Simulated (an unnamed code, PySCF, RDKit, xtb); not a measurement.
# CdH2O2: which of the isomers drawn lies lowest?

A sample of isomers of CdH2O2 is drawn. Aim: find which of them has the lowest free energy at 298.15 K, then its properties. The sample is small against all isomers, and the most stable one of this formula need not be in it. One structure proposed beforehand is put among the starts (marked given), to see whether the search confirms or beats it.

The funnel: GFN2-xTB relaxations, single points with a density functional, relaxations at PBE0-D4/def2-SVP, harmonic vibrations, and a last energy at a higher level. All values are calculated.

1 further run of the same task is left out (set aside as unsound or not needed).

### Step 1. Possible bonding patterns

Isomers were drawn by moving bonds and hydrogen atoms under normal valences; this is a sample, not all of them. O–O, O–halogen and N–halogen bonds and N–N–N chains are not drawn. That gives 1 candidate.

| label | SMILES | spin |
| --- | --- | --- |
| c901 | [OH][Cd][OH] | singlet |

Candidates are built by distance geometry, with a force field where one applies, in up to four conformers (letters a to d). 6 more come from a given structure, shaken or with two atoms exchanged.

### Step 2. First filter: tight binding

All 8 starts are relaxed the same way. One of them, c367 (given structure with two atoms exchanged), in full:

start.xyz

```xyz
5
c367
Cd     1.788980    -0.209550     0.391790
O     -1.276430     0.378160    -0.254520
O      0.093970    -0.963010    -0.081640
H     -2.155520     0.069980    -0.490990
H      1.549000     0.724430     0.435360
```

Run with:

```console
$ xtb start.xyz --gfn 2 --opt
```

The program printed, shortened:

```text
* xtb version 6.7.1
[...]
          :  # basis functions                  14          :
[...]
          :  # electrons                        16          :
[...]
          :  Hamiltonian                  GFN2-xTB          :
[...]
          :  net charge                          0          :
          :  unpaired electrons                  0          :
[...]
   *** convergence criteria satisfied after 12 iterations ***
[...]
   *** GEOMETRY OPTIMIZATION CONVERGED AFTER 19 ITERATIONS ***
[...]
   *** convergence criteria satisfied after 3 iterations ***
[...]
         ::                     SUMMARY                     ::
         :::::::::::::::::::::::::::::::::::::::::::::::::::::
         :: total energy              -9.640544512268 Eh    ::
         :: gradient norm              0.000539860595 Eh/a0 ::
         :: HOMO-LUMO gap              4.215259570659 eV    ::
         ::.................................................::
         :: SCC energy                -9.663800232439 Eh    ::
         :: -> isotropic ES            0.092208810292 Eh    ::
         :: -> anisotropic ES         -0.003069347788 Eh    ::
         :: -> anisotropic XC         -0.005546037929 Eh    ::
         :: -> dispersion             -0.001767776816 Eh    ::
         :: repulsion energy           0.023255720171 Eh    ::
         :: add. restraining           0.000000000000 Eh    ::
         :: total charge              -0.000000000000 e     ::
         :::::::::::::::::::::::::::::::::::::::::::::::::::::
[...]
         8        2.0000           -0.3876220             -10.5477 (HOMO)
         9                         -0.2327140              -6.3325 (LUMO)
[...]
     #   Z          covCN         q      C6AA      α(0)
     1  48          2.118     0.439   191.106    26.535
     2   8          2.192    -0.323    19.364     5.943
     3   8          1.640    -0.390    20.660     6.136
     4   1          0.805     0.333     0.631     1.248
     5   1          0.901    -0.059     4.323     3.253
[...]
     #   Z sym  total        # sym  WBO       # sym  WBO       # sym  WBO
 ---------------------------------------------------------------------------
     1  48      1.710 --     5      0.818     3      0.650     2      0.239
     2   8      2.112 --     3      0.984     4      0.884     1      0.239
     3   8      1.808 --     2      0.984     1      0.650     5      0.173
     4   1      0.889 --     2      0.884
     5   1      0.997 --     1      0.818     3      0.173
 ---------------------------------------------------------------------------
[...]
molecular dipole:
                 x           y           z       tot (Debye)
 q only:        0.556       0.354       0.167
   full:        0.575      -0.099       0.123       1.515
molecular quadrupole (traceless):
[...]
          | TOTAL ENERGY               -9.640544512268 Eh   |
          | GRADIENT NORM               0.000539860595 Eh/α |
          | HOMO-LUMO GAP               4.215259570659 eV   |
           -------------------------------------------------
[...]
```

### Step 3. What the search left

8 of the 8 relaxations converged; 6 ended on a minimum already found. 2 distinct structures remain:

| label | start | SMILES after | spin | energy (kcal/mol) |
| --- | --- | --- | --- | --- |
| c901a | given | [OH][Cd][OH] | singlet | 0.0 |
| c367 | altered | [OH][O][CdH] ‡ | singlet | 35.3 |

‡ marks the bonded skeleton alone, with all bonds drawn single: no Lewis structure was assigned that passes a check against the bond lengths.

### Step 4. Single points on the low minima

A choice of the minima (the low ones first, few conformers of a pattern, up to a cap) and the lowest that fell apart get a single point at r2SCAN-D4/def2-SVP on the tight-binding geometry, and one at HF/STO-3G for comparison. The lowest singlets are also tried as triplets at the same geometry (label ending in t). The first, c901a:

input.yaml

```yaml
crystal:
  periodic: [false, false, false]
  atoms:
    - symbol: Cd
      position_ang: [0.093970, -0.963010, -0.081640]
    - symbol: O
      position_ang: [-1.276430, 0.378160, -0.254520]
    - symbol: O
      position_ang: [1.788980, -0.209550, 0.391790]
    - symbol: H
      position_ang: [-2.155520, 0.069980, -0.490990]
    - symbol: H
      position_ang: [1.549000, 0.724430, 0.435360]
basis:
  gaussian:
    orbitals: def2-SVP
hamiltonian:
  xc: {name: r2SCAN}
  dispersion: d4
scf:
  lower_state_search: off
output: {orbitals: {seedname: orbitals}}
```

Run with:

```console
$ dft run input.yaml --threads 2 --pin off --max-ram 5220MiB --events-out events.jsonl --progress --plain --runs-dir runs
```

The program printed, shortened:

```text
Warning: RAYON_NUM_THREADS=2 ignored (pool sized by the plan → 2); use --threads N
Functional definition: r2SCAN
  name "r2SCAN"
[...]
710 factors; their error is unknown
[...]
mean field -8685.54255621 eV, -319.1878016685 hartree, gradient 4.7e-6 eV, S^2 0.000000; 0 other end points of the search recorded, 0 dependent functions left out
reference -8685.54256919 eV, -319.1878021453 hartree; 19, 19 occupied and 50, 50 virtual orbitals, 710 factors
Total energy: -8685.55751877 eV, -319.1883515325 hartree
Checks for a lower state left out: stability, starts, cluster_reference, orbital_swaps, neighbouring_geometries, increment
```

It took 1.2 s on 2 threads of Arm Neoverse V1, shared host.

Relative energies in kcal/mol, each column from its lowest structure that stays in one piece:

| label | SMILES | spin | GFN2-xTB | HF/STO-3G | r2SCAN-D4/def2-SVP |
| --- | --- | --- | --- | --- | --- |
| c901a | [OH][Cd][OH] | singlet | 0.0 | 0.0 | 0.0 |
| c367 | [OH][O][CdH] ‡ | singlet | 35.3 | 9.2 | 50.7 |
| c901at | [OH][Cd][OH] | triplet | – | – | 58.6 |
| c367t | [OH][O][CdH] ‡ | triplet | – | – | 120.6 |

‡ marks the bonded skeleton alone, with all bonds drawn single: no Lewis structure was assigned that passes a check against the bond lengths.

### Step 5. Refinement at PBE0-D4/def2-SVP

3 candidates are relaxed at PBE0-D4/def2-SVP (chosen among the lowest in one piece, with other spins of them). The first, c901a:

input.yaml

```yaml
crystal:
  periodic: [false, false, false]
  atoms:
    - {symbol: Cd, position_ang: [0.093970, -0.963010, -0.081640]}
    - {symbol: O, position_ang: [-1.276430, 0.378160, -0.254520]}
    - {symbol: O, position_ang: [1.788980, -0.209550, 0.391790]}
    - {symbol: H, position_ang: [-2.155520, 0.069980, -0.490990]}
    - {symbol: H, position_ang: [1.549000, 0.724430, 0.435360]}
basis:
  gaussian:
    orbitals: def2-SVP
hamiltonian:
  xc: pbe0
  dispersion: d4
scf:
  lower_state_search: "off"
relax:
  f_tol: 0.003
```

Run with:

```console
$ dft run input.yaml --threads 2 --pin off --max-ram 5220MiB --events-out events.jsonl --progress --plain --runs-dir runs
```

The program printed, shortened:

```text
Warning: RAYON_NUM_THREADS=2 ignored (pool sized by the plan → 2); use --threads N
[...]
Functional definition: PBE0
  name "PBE0"
[...]
735 factors; integrals over basis functions are off by at most 2.8e-4 eV
[...]
mean field -8681.38953547 eV, -319.0351809714 hartree, gradient 3.1e-6 eV, S^2 0.000000; 0 other end points of the search recorded, 0 dependent functions left out
[...]
reference -8681.38956538 eV, -319.0351820704 hartree; 19, 19 occupied and 50, 50 virtual orbitals, 735 factors
relax step   1: F+E_penalty+E_count = -8681.44542341 eV  Δ(F+E_penalty+E_count) = +0.000e0 eV  max|allowed force component| = 2.432e0 eV/Å  Δτ_max = 0.0000 Å  (16 SCF iters, accepted)
[...]
relax step   5: F+E_penalty+E_count = -8682.60750157 eV  Δ(F+E_penalty+E_count) = -1.789e-1 eV  max|allowed force component| = 4.729e-1 eV/Å  Δτ_max = 0.2000 Å  (20 SCF iters, accepted)
[...]
relax step  18: F+E_penalty+E_count = -8682.73600059 eV  Δ(F+E_penalty+E_count) = -3.264e-5 eV  max|allowed force component| = 1.372e-2 eV/Å  Δτ_max = 0.0138 Å  (22 SCF iters, accepted)
[...]
relax step  19: F+E_penalty+E_count = -8682.73610247 eV  Δ(F+E_penalty+E_count) = -1.019e-4 eV  max|allowed force component| = 6.779e-4 eV/Å  Δτ_max = 0.0070 Å  (22 SCF iters, accepted)
Total energy: -8682.73613276 eV, -319.0846675090 hartree
Atom 0 at     0.045803     0.013122    -0.195963 Å, force    -0.000029    -0.000176     0.000454 eV/Å
Atom 1 at    -1.830031     0.248394    -0.709026 Å, force    -0.000358    -0.000247    -0.000486 eV/Å
Atom 2 at     1.961347    -0.211111     0.147158 Å, force     0.000631     0.000160    -0.000678 eV/Å
Atom 3 at    -2.406559    -0.316817    -0.182509 Å, force    -0.000591     0.000278     0.000083 eV/Å
Atom 4 at     2.229440     0.266422     0.940339 Å, force     0.000347    -0.000014     0.000627 eV/Å
Dipole moment:    -0.101603    -0.028795     0.434753 e Å
Checks for a lower state left out: stability, starts, cluster_reference, orbital_swaps, neighbouring_geometries, increment
```

Wall time 20 s (2 threads of Arm Neoverse V1, shared host).

Energy change by step (eV): 0.0000, -0.4717, -0.7641, -0.9832, -1.1621, -1.2480, -1.2585, -1.2587, -1.0959, -1.2636, -1.2744, -1.2779, -1.2771, -1.2824, -1.2872, -1.2898, -1.2905, -1.2906, -1.2907.

After the run. Bond lengths: Cd1–O2 1.959 Å, Cd1–O3 1.959 Å, O2–H4 0.964 Å, O3–H5 0.964 Å. Angles: O2–Cd1–O3 174.9°, Cd1–O2–H4 111.1°, Cd1–O3–H5 111.1°.

### Step 6. After refinement

| label | spin | r2SCAN-D4/def2-SVP (kcal/mol) | PBE0-D4/def2-SVP, relaxed (kcal/mol) | time |
| --- | --- | --- | --- | --- |
| c901a | singlet | 0.0 | 0.0 | 20 s |
| c901at | triplet | 58.6 | 56.7 | 49 s |
| c367 | singlet | 50.7 | 68.1 | 15 s |

c901a: Bond lengths: Cd1–O2 1.959 Å, Cd1–O3 1.959 Å, O2–H4 0.964 Å, O3–H5 0.964 Å. Angles: O2–Cd1–O3 174.9°, Cd1–O2–H4 111.1°, Cd1–O3–H5 111.1°.

c901at: Bond lengths: Cd1–O2 2.203 Å, Cd1–O3 2.203 Å, O2–H4 0.969 Å, O3–H5 0.969 Å. Angles: O2–Cd1–O3 61.9°, Cd1–O2–H4 109.7°, Cd1–O3–H5 109.7°.

c367: Bond lengths: Cd1–O3 2.007 Å, O2–O3 1.444 Å, O2–H4 0.966 Å, Cd1–H5 1.645 Å. Angles: Cd1–O3–O2 101.0°, O3–Cd1–H5 179.1°, O3–O2–H4 100.6°.

### Step 7. Vibrations and thermal terms

The lowest few in one piece go on as finalists. Harmonic vibrations at PBE0-D4/def2-SVP test each finalist and give the zero-point energy and the thermal terms. The first, c901a:

input.yaml

```yaml
crystal:
  periodic: [false, false, false]
  atoms:
    - {symbol: Cd, position_ang: [0.045803, 0.013122, -0.195963]}
    - {symbol: O, position_ang: [-1.830031, 0.248394, -0.709026]}
    - {symbol: O, position_ang: [1.961347, -0.211111, 0.147158]}
    - {symbol: H, position_ang: [-2.406559, -0.316817, -0.182509]}
    - {symbol: H, position_ang: [2.229440, 0.266422, 0.940339]}
basis:
  gaussian: {orbitals: def2-SVP}
hamiltonian: {xc: pbe0, dispersion: d4}
scf: {lower_state_search: "off"}
phonons: {}
```

Run with:

```console
$ dft run input.yaml --threads 2 --pin off --max-ram 5220MiB --events-out events.jsonl --progress --plain --runs-dir runs
```

The program printed, shortened:

```text
Warning: RAYON_NUM_THREADS=2 ignored (pool sized by the plan → 2); use --threads N
Functional definition: PBE0
  name "PBE0"
[...]
734 factors; integrals over basis functions are off by at most 2.5e-4 eV
[...]
mean field -8682.68499987 eV, -319.0827884099 hartree, gradient 4.6e-6 eV, S^2 0.000000; 0 other end points of the search recorded, 0 dependent functions left out
[...]
reference -8682.68503026 eV, -319.0827895269 hartree; 19, 19 occupied and 50, 50 virtual orbitals, 734 factors
[...]
734 factors; integrals over basis functions are off by at most 2.5e-4 eV
mean field -8682.68487332 eV, -319.0827837592 hartree, gradient 3.1e-6 eV, S^2 0.000000; 0 other end points of the search recorded, 0 dependent functions left out
[...]
reference -8682.68490371 eV, -319.0827848762 hartree; 19, 19 occupied and 50, 50 virtual orbitals, 734 factors
[...]
734 factors; integrals over basis functions are off by at most 2.5e-4 eV
[...]
mean field -8682.68488727 eV, -319.0827842721 hartree, gradient 1.8e-6 eV, S^2 0.000000; 0 other end points of the search recorded, 0 dependent functions left out
[...]
reference -8682.68491767 eV, -319.0827853891 hartree; 19, 19 occupied and 50, 50 virtual orbitals, 734 factors
Total energy: -8682.73614248 eV, -319.0846678661 hartree
Atom 0 at     0.045803     0.013122    -0.195963 Å, force    -0.000005    -0.000175     0.000485 eV/Å
Atom 1 at    -1.830031     0.248394    -0.709026 Å, force    -0.000389    -0.000267    -0.000470 eV/Å
Atom 2 at     1.961347    -0.211111     0.147158 Å, force     0.000587     0.000146    -0.000699 eV/Å
Atom 3 at    -2.406559    -0.316817    -0.182509 Å, force    -0.000554     0.000297     0.000050 eV/Å
Atom 4 at     2.229440     0.266422     0.940339 Å, force     0.000362    -0.000001     0.000634 eV/Å
Dipole moment:    -0.101604    -0.028795     0.434753 e Å
Vibrations: 136.38 144.92 182.44 561.24 662.78 800.03 814.85 3890.03 3890.61 cm⁻¹, zero-point energy 0.687075 eV
Checks for a lower state left out: stability, starts, cluster_reference, orbital_swaps, neighbouring_geometries, increment
```

Run time: 28 s. Hardware: 2 threads of Arm Neoverse V1, shared host.

### Step 8. Thermal terms of the finalists

At 298.15 K and 1 atm, ideal gas, rigid rotor and harmonic oscillator:

| label | SMILES | spin | point group | lowest mode (cm⁻¹) | zero-point (kcal/mol) | G − E (kcal/mol) |
| --- | --- | --- | --- | --- | --- | --- |
| c901a | [OH][Cd][OH] | singlet | C2 | 136 | 15.8 | -1.7 |
| c901at | [OH][Cd][OH] | triplet | C2 | 263 | 15.3 | -3.3 |
| c367 | [OH][O][CdH] ‡ | singlet | C1 | 139 | 14.2 | -4.0 |

Chiral structures get −RT ln 2 for their mirror image.

‡ marks the bonded skeleton alone, with all bonds drawn single: no Lewis structure was assigned that passes a check against the bond lengths.

### Step 9. The final energy

Single points at CCSD(T)/def2-TZVP on the refined geometries decide the order.

c901a, CCSD(T)/def2-TZVP:

Edit input.yaml of step 7 so:

```diff
@@ -9,5 +9,6 @@
 basis:
-  gaussian: {orbitals: def2-SVP}
-hamiltonian: {xc: pbe0, dispersion: d4}
-scf: {lower_state_search: "off"}
-phonons: {}
+  gaussian:
+    orbitals: def2-TZVP
+correlation:
+  method: ccsd_t
+  frozen_orbitals: {O: 1, Cd: 0, H: 0}
```

Run with:

```console
$ dft run input.yaml --threads 2 --pin off --max-ram 5220MiB --events-out events.jsonl --progress --plain --runs-dir runs
```

The program printed, shortened:

```text
Warning: RAYON_NUM_THREADS=2 ignored (pool sized by the plan → 2); use --threads N
Functional definition: HF
  name "HF"
[...]
882 factors; integrals over basis functions are off by at most 1.2e-3 eV
[...]
mean field -8648.10593525 eV, -317.8120312239 hartree, gradient 2.8e-6 eV, S^2 0.000000; 0 other end points of the search recorded, 0 dependent functions left out
2 core orbitals not correlated: weight in the atoms' cores, before any rotation towards them, 1.000 or more for the frozen orbitals, at most 0.000 for the correlated occupied ones
reference -8648.10593525 eV, -317.8120312239 hartree; 17, 17 occupied and 95, 95 virtual orbitals, 882 factors
second order -27.33363119 eV of doubles, -0.00000000 eV of singles
cycle   1  -25.89537668 eV  change     1.4e0 eV  update   1.3e-1
[...]
cycle  12  -26.61331451 eV  change   -1.2e-5 eV  update   5.8e-6
perturbative correction -0.75043638 eV, -0.0275780284 hartree
Total energy: -8675.46968615 eV, -318.8176305214 hartree
```

It took 26 s on 2 threads of Arm Neoverse V1, shared host; peak memory 0.66 GiB.

### Step 10. c901at at CCSD(T)/def2-TZVP

input.yaml

```yaml
crystal:
  periodic: [false, false, false]
  atoms:
    - symbol: Cd
      position_ang: [0.189152, -1.648793, -0.459828]
    - symbol: O
      position_ang: [-0.929182, 0.241936, -0.622843]
    - symbol: O
      position_ang: [0.892444, 0.078557, 0.712219]
    - symbol: H
      position_ang: [-1.243910, 0.511191, 0.253338]
    - symbol: H
      position_ang: [1.091495, 0.817119, 0.117114]
basis:
  gaussian:
    orbitals: def2-TZVP
magnetization:
  spin_polarized: true
  initial_magnetization: 2
correlation:
  method: ccsd_t
  frozen_orbitals: {O: 1, Cd: 0, H: 0}
scf:
  omitted_lower_state_checks: [cluster_reference]
```

Run with:

```console
$ dft run input.yaml --threads 2 --pin off --max-ram 5220MiB --events-out events.jsonl --progress --plain --runs-dir runs
```

The program printed, shortened:

```text
Warning: RAYON_NUM_THREADS=2 ignored (pool sized by the plan → 2); use --threads N
Functional definition: HF
  name "HF"
[...]
882 factors; integrals over basis functions are off by at most 1.4e-3 eV
[...]
mean field -8646.00030507 eV, -317.7346507420 hartree, gradient 2.1e-6 eV, S^2 2.048092; 5 other end points of the search recorded, 0 dependent functions left out
2 core orbitals not correlated: weight in the atoms' cores, before any rotation towards them, 1.000 or more for the frozen orbitals, at most 0.000 for the correlated occupied ones
reference -8646.00030507 eV, -317.7346507420 hartree; 18, 16 occupied and 94, 96 virtual orbitals, 882 factors
second order -25.94346852 eV of doubles, -0.00000000 eV of singles
cycle   1  -24.91469754 eV  change     1.0e0 eV  update   1.4e-1
[...]
cycle  18  -25.80946507 eV  change    6.1e-6 eV  update   4.0e-5
perturbative correction -0.74825164 eV, -0.0274977404 hartree
Total energy: -8672.55802178 eV, -318.7106288293 hartree
Checks for a lower state left out: cluster_reference
```

Wall time 2.2 min (2 threads of Arm Neoverse V1, shared host); peak memory 1.6 GiB.

### Step 11. Free energies and the winner

Energies in kcal/mol from c901a; G adds the thermal terms to the CCSD(T)/def2-TZVP energy. The columns left of the relaxed level are at the tight-binding geometries.

| label | SMILES | spin | r2SCAN-D4/def2-SVP | PBE0-D4/def2-SVP | HF/def2-TZVP | MP2/def2-TZVP | CCSD(T)/def2-TZVP | G | share at equilibrium | T1 |
| --- | --- | --- | --- | --- | --- | --- | --- | --- | --- | --- |
| c901a | [OH][Cd][OH] | singlet | 0.0 | 0.0 | 0.0 | 0.0 | 0.0 | 0.0 | 100.0 % | 0.016 |
| c901at | [OH][Cd][OH] | triplet | 58.6 | 56.7 | 48.6 | 80.6 | 67.1 | 65.5 | < 0.1 % | 0.035 |
| c367 | [OH][O][CdH] ‡ | singlet | 50.7 | 68.1 | 76.2 | 81.7 | 75.3 | 72.9 | < 0.1 % | 0.016 |

‡ marks the bonded skeleton alone, with all bonds drawn single: no Lewis structure was assigned that passes a check against the bond lengths.

Lowest found: c901a, `[OH][Cd][OH]`, a singlet of point group C2. Bond lengths: Cd1–O2 1.959 Å, Cd1–O3 1.959 Å, O2–H4 0.964 Å, O3–H5 0.964 Å. Angles: O2–Cd1–O3 174.9°, Cd1–O2–H4 111.1°, Cd1–O3–H5 111.1°.

```xyz
5

Cd    0.0458    0.0131   -0.1960
O    -1.8300    0.2484   -0.7090
O     1.9613   -0.2111    0.1472
H    -2.4066   -0.3168   -0.1825
H     2.2294    0.2664    0.9403
```

### Step 12. Density, orbitals and dipole (PBE0/def2-TZVPD)

input.yaml

```yaml
crystal:
  periodic: [false, false, false]
  atoms:
    - symbol: Cd
      position_ang: [0.045803, 0.013122, -0.195963]
    - symbol: O
      position_ang: [-1.830031, 0.248394, -0.709026]
    - symbol: O
      position_ang: [1.961347, -0.211111, 0.147158]
    - symbol: H
      position_ang: [-2.406559, -0.316817, -0.182509]
    - symbol: H
      position_ang: [2.229440, 0.266422, 0.940339]
basis:
  gaussian:
    orbitals: def2-TZVPD
hamiltonian:
  xc: pbe0
output: {forces: true, orbitals: {seedname: orbitals}}
```

Run with:

```console
$ dft run input.yaml --threads 2 --pin off --max-ram 5220MiB --events-out events.jsonl --progress --plain --runs-dir runs
```

The program printed, shortened:

```text
Warning: RAYON_NUM_THREADS=2 ignored (pool sized by the plan → 2); use --threads N
Functional definition: PBE0
  name "PBE0"
[...]
890 factors; their error is unknown
[...]
mean field -8689.23237576 eV, -319.3234000359 hartree, gradient 4.3e-5 eV, S^2 0.000000; 0 other end points of the search recorded, 0 dependent functions left out
[...]
reference -8689.23241621 eV, -319.3234015223 hartree; 19, 19 occupied and 119, 119 virtual orbitals, 890 factors
Total energy: -8689.23241621 eV, -319.3234015223 hartree
Atom 0 at     0.045803     0.013122    -0.195963 Å, force     0.006411     0.001648    -0.027002 eV/Å
Atom 1 at    -1.830031     0.248394    -0.709026 Å, force    -0.130151    -0.115105     0.114840 eV/Å
Atom 2 at     1.961347    -0.211111     0.147158 Å, force     0.062739     0.095769     0.173452 eV/Å
Atom 3 at    -2.406559    -0.316817    -0.182509 Å, force     0.060629     0.108410    -0.117185 eV/Å
Atom 4 at     2.229440     0.266422     0.940339 Å, force     0.000372    -0.090722    -0.144105 eV/Å
Dipole moment:    -0.092649    -0.026240     0.396434 e Å
```

It took 2.3 s on 2 threads of Arm Neoverse V1, shared host.

(Part 1 of 2 ends here.)
